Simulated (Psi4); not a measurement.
# wB97X-V/6-31G(d) (spherical functions) run of CH3F3Si (methyltrifluorosilane)

What is the vertical ionisation energy of CH3F3Si (methyltrifluorosilane) at wB97X-V/6-31G* (spherical functions)? 

The calculation is run with Psi4 1.11.

2 further runs of the same task are left out: 2 set aside as unsound or not needed.

## (1) Starting point

CH3F3Si has 8 atoms, charge 0, and is taken as a singlet. SMILES: `C[Si](F)(F)F`. The coordinates come from a PBE0-D4/def2-TZVP relaxation.

Bond lengths: C1–Si2 1.828 Å, Si2–F3 1.579 Å, Si2–F4 1.579 Å, Si2–F5 1.579 Å, C1–H6 1.092 Å, C1–H7 1.092 Å, C1–H8 1.092 Å. Some angles: C1–Si2–F3 111.8°, C1–Si2–F4 111.8°, C1–Si2–F5 111.8°, F3–Si2–F4 107.1°, F3–Si2–F5 107.1°, F4–Si2–F5 107.1°, Si2–C1–H6 110.5°, Si2–C1–H7 110.5°, Si2–C1–H8 110.5°, H6–C1–H7 108.4°.

## (2) A single-point energy at wB97X-V/6-31G(d) (spherical functions)

Input file input.json:

```json
{
  "schema_name": "qcschema_input",
  "schema_version": 1,
  "molecule": {
    "schema_name": "qcschema_molecule",
    "schema_version": 2,
    "symbols": ["C", "Si", "F", "F", "F", "H", "H", "H"],
    "geometry": [-1.52179645, -0.34525296, 0.99021649, 1.32809952, 0.26739625, -0.862471, 3.72918553, -1.03405814, 0.33863892, 1.07601006, -0.76155963, -3.65170676, 1.91618229, 3.18607825, -1.05408923, -1.89388352, -2.37198423, 1.09509629, -1.30447794, 0.37775625, 2.9103672, -3.15546468, 0.57390982, 0.1283124],
    "molecular_charge": 0,
    "molecular_multiplicity": 1,
    "fix_symmetry": "c1"
  },
  "driver": "energy",
  "model": {
    "method": "wb97x-v",
    "basis": "6-31G*"
  },
  "keywords": {
    "puream": true,
    "e_convergence": 1e-09,
    "d_convergence": 1e-08,
    "scf_type": "pk",
    "dft_radial_points": 99,
    "dft_spherical_points": 590
  }
}
```

The run is started by

```
$ psi4 --qcschema input.json -n 1 --memory 1600MB
```

stdout:

```text
[...]
  Running in c1 symmetry.
[...]
  Nuclear repulsion =  263.834403678802005
[...]
  Multiplicity = 1
[...]
  Nalpha       = 25
  Nbeta        = 25
[...]
    Number of basis functions: 80
[...]
   @RKS iter   1:  -628.80395003180570   -7.23680e-01   7.81603e-03 DIIS/ADIIS
[...]
   @RKS iter  11:  -628.95675871658091    4.54747e-13   2.59264e-09 DIIS
[...]
    Orbital Energies [Eh]
    ---------------------
    Doubly Occupied:
       1A    -66.238184     2A    -24.773942     3A    -24.773914
       4A    -24.773896     5A    -10.283426     6A     -5.477598
       7A     -3.829525     8A     -3.829524     9A     -3.825464
      10A     -1.344225    11A     -1.314562    12A     -1.314536
      13A     -0.860458    14A     -0.688449    15A     -0.618243
      16A     -0.618233    17A     -0.594227    18A     -0.561750
      19A     -0.561744    20A     -0.549083    21A     -0.549069
      22A     -0.520108    23A     -0.520091    24A     -0.517415
      25A     -0.464679
[...]
  @RKS Final Energy:  -628.95675871658091
   => Energetics <=
    Nuclear Repulsion Energy =            263.8344036788020048
    One-Electron Energy =               -1397.8280517988509928
    Two-Electron Energy =                 547.7458171443280435
    DFT Exchange-Correlation Energy =     -42.9148241455573825
    Empirical Dispersion Energy =           0.0000000000000000
    VV10 Nonlocal Energy =                  0.2058964046973376
    Total Energy =                       -628.9567587165809073
[...]
 Multipole Moments:
 ------------------------------------------------------------------------------------
     Multipole            Electronic (a.u.)      Nuclear  (a.u.)        Total (a.u.)
 ------------------------------------------------------------------------------------
 L = 1.  Multiply by 2.5417464519 to convert [e a0] to [Debye]
 Dipole X            :          5.7554396           -6.4951306           -0.7396910
 Dipole Y            :          1.2373769           -1.3962588           -0.1588819
 Dipole Z            :         -3.7417733            4.2228542            0.4810809
 Magnitude           :                                                    0.8965629
[...]
```

The result, in JSON:

```text
{
 "driver": "energy",
 "model": {
  "method": "wb97x-v",
  "basis": "6-31G*"
 },
 "success": true,
 "return_result": -628.9567587165809,
 "properties": {
  "calcinfo_nbasis": 80,
  "calcinfo_nmo": 80,
  "calcinfo_nalpha": 25,
  "calcinfo_nbeta": 25,
  "calcinfo_natom": 8,
  "nuclear_repulsion_energy": 263.834403678802,
  "return_energy": -628.9567587165809,
  "scf_one_electron_energy": -1397.828051798851,
  "scf_two_electron_energy": 547.745817144328,
  "scf_vv10_energy": 0.20589640469733755,
  "scf_xc_energy": -42.91482414555738,
  "scf_dipole_moment": [-0.739690961757181, -0.15888193036395304, 0.4810808977395178],
  "scf_total_energy": -628.9567587165809,
  "scf_iterations": 11
 }
}
```

Wall time 96 s (1 thread of Intel Xeon Platinum 8488C (Sapphire Rapids), shared host); peak memory 1.2 GiB.

## (3) The doublet cation, same level

Input file ch3f3si.json:

```json
{
  "schema_name": "qcschema_input",
  "schema_version": 1,
  "molecule": {
    "schema_name": "qcschema_molecule",
    "schema_version": 2,
    "symbols": ["C", "Si", "F", "F", "F", "H", "H", "H"],
    "geometry": [-1.52179645, -0.34525296, 0.99021649, 1.32809952, 0.26739625, -0.862471, 3.72918553, -1.03405814, 0.33863892, 1.07601006, -0.76155963, -3.65170676, 1.91618229, 3.18607825, -1.05408923, -1.89388352, -2.37198423, 1.09509629, -1.30447794, 0.37775625, 2.9103672, -3.15546468, 0.57390982, 0.1283124],
    "molecular_charge": 1,
    "molecular_multiplicity": 2,
    "fix_symmetry": "c1"
  },
  "driver": "energy",
  "model": {
    "method": "wb97x-v",
    "basis": "6-31G*"
  },
  "keywords": {
    "reference": "uks",
    "puream": true,
    "e_convergence": 1e-09,
    "d_convergence": 1e-08,
    "scf_type": "pk",
    "dft_radial_points": 99,
    "dft_spherical_points": 590,
    "maxiter": 200
  }
}
```

The run is started by

```
$ psi4 --qcschema ch3f3si.json -n 1 --memory 1600MB
```

stdout:

```text
[...]
  Running in c1 symmetry.
[...]
  Nuclear repulsion =  263.834403678802005
[...]
  Multiplicity = 2
[...]
  Nalpha       = 25
  Nbeta        = 24
[...]
    Number of basis functions: 80
[...]
   @UKS iter   1:  -628.37797606515494   -2.97706e-01   6.20288e-03 DIIS/ADIIS
[...]
   @UKS iter  13:  -628.48136070604721   -6.48015e-12   8.14474e-09 DIIS
[...]
   @S^2 Observed:                7.544132244E-01
[...]
    Orbital Energies [Eh]
    ---------------------
    Alpha Occupied:
       1A    -66.535087     2A    -25.029616     3A    -25.029593
       4A    -25.029582     5A    -10.615602     6A     -5.771977
       7A     -4.124989     8A     -4.121790     9A     -4.121790
      10A     -1.593357    11A     -1.563128    12A     -1.563116
      13A     -1.185471    14A     -0.946119    15A     -0.870464
      16A     -0.870461    17A     -0.860356    18A     -0.831867
      19A     -0.831849    20A     -0.803784    21A     -0.803781
      22A     -0.779602    23A     -0.774072    24A     -0.774067
      25A     -0.757617
    Alpha Virtual:
[...]
  @UKS Final Energy:  -628.48136070604721
   => Energetics <=
    Nuclear Repulsion Energy =            263.8344036788020048
    One-Electron Energy =               -1384.4485677480470258
    Two-Electron Energy =                 534.6129783849446540
    DFT Exchange-Correlation Energy =     -42.6832231400365743
    Empirical Dispersion Energy =           0.0000000000000000
    VV10 Nonlocal Energy =                  0.2030481182895996
    Total Energy =                       -628.4813607060472123
[...]
 Multipole Moments:
 ------------------------------------------------------------------------------------
     Multipole            Electronic (a.u.)      Nuclear  (a.u.)        Total (a.u.)
 ------------------------------------------------------------------------------------
 L = 1.  Multiply by 2.5417464519 to convert [e a0] to [Debye]
 Dipole X            :          4.2697255           -6.4951306           -2.2254051
 Dipole Y            :          0.9179070           -1.3962588           -0.4783519
 Dipole Z            :         -2.7759328            4.2228542            1.4469214
 Magnitude           :                                                    2.6971893
[...]
```

The result, in JSON:

```text
{
 "driver": "energy",
 "model": {
  "method": "wb97x-v",
  "basis": "6-31G*"
 },
 "success": true,
 "return_result": -628.4813607060472,
 "properties": {
  "calcinfo_nbasis": 80,
  "calcinfo_nmo": 80,
  "calcinfo_nalpha": 25,
  "calcinfo_nbeta": 24,
  "calcinfo_natom": 8,
  "nuclear_repulsion_energy": 263.834403678802,
  "return_energy": -628.4813607060472,
  "scf_one_electron_energy": -1384.448567748047,
  "scf_two_electron_energy": 534.6129783849447,
  "scf_vv10_energy": 0.2030481182895996,
  "scf_xc_energy": -42.683223140036574,
  "scf_dipole_moment": [-2.225405084999414, -0.47835185198195573, 1.446921413608711],
  "scf_total_energy": -628.4813607060472,
  "scf_iterations": 13
 }
}
```

It took 1.9 min on 1 thread of Intel Xeon Platinum 8488C (Sapphire Rapids), shared host; peak memory 1.2 GiB.

## (4) Summary of results

At wB97X-V/6-31G* (spherical functions):

```
                                          quantity          value
                     singlet CH3F3Si: total energy  -628.95676 Eh
                    singlet CH3F3Si: dipole moment         2.28 D
                      singlet CH3F3Si: HOMO energy      -12.64 eV
                      singlet CH3F3Si: LUMO energy        3.90 eV
                    singlet CH3F3Si: HOMO–LUMO gap       16.55 eV
                      doublet cation: total energy  -628.48136 Eh
doublet cation: HOMO energy (highest over α and β)      -20.51 eV
 doublet cation: LUMO energy (lowest over α and β)      -13.22 eV
                              doublet cation: ⟨S²⟩          0.754
vertical ionisation energy (to the doublet cation)      12.936 eV
```

**Reading.** Removing an electron at fixed nuclei costs 12.94 eV (1248 kJ/mol). The negative HOMO energy of the first species, 12.64 eV, lies 0.29 eV below that difference.
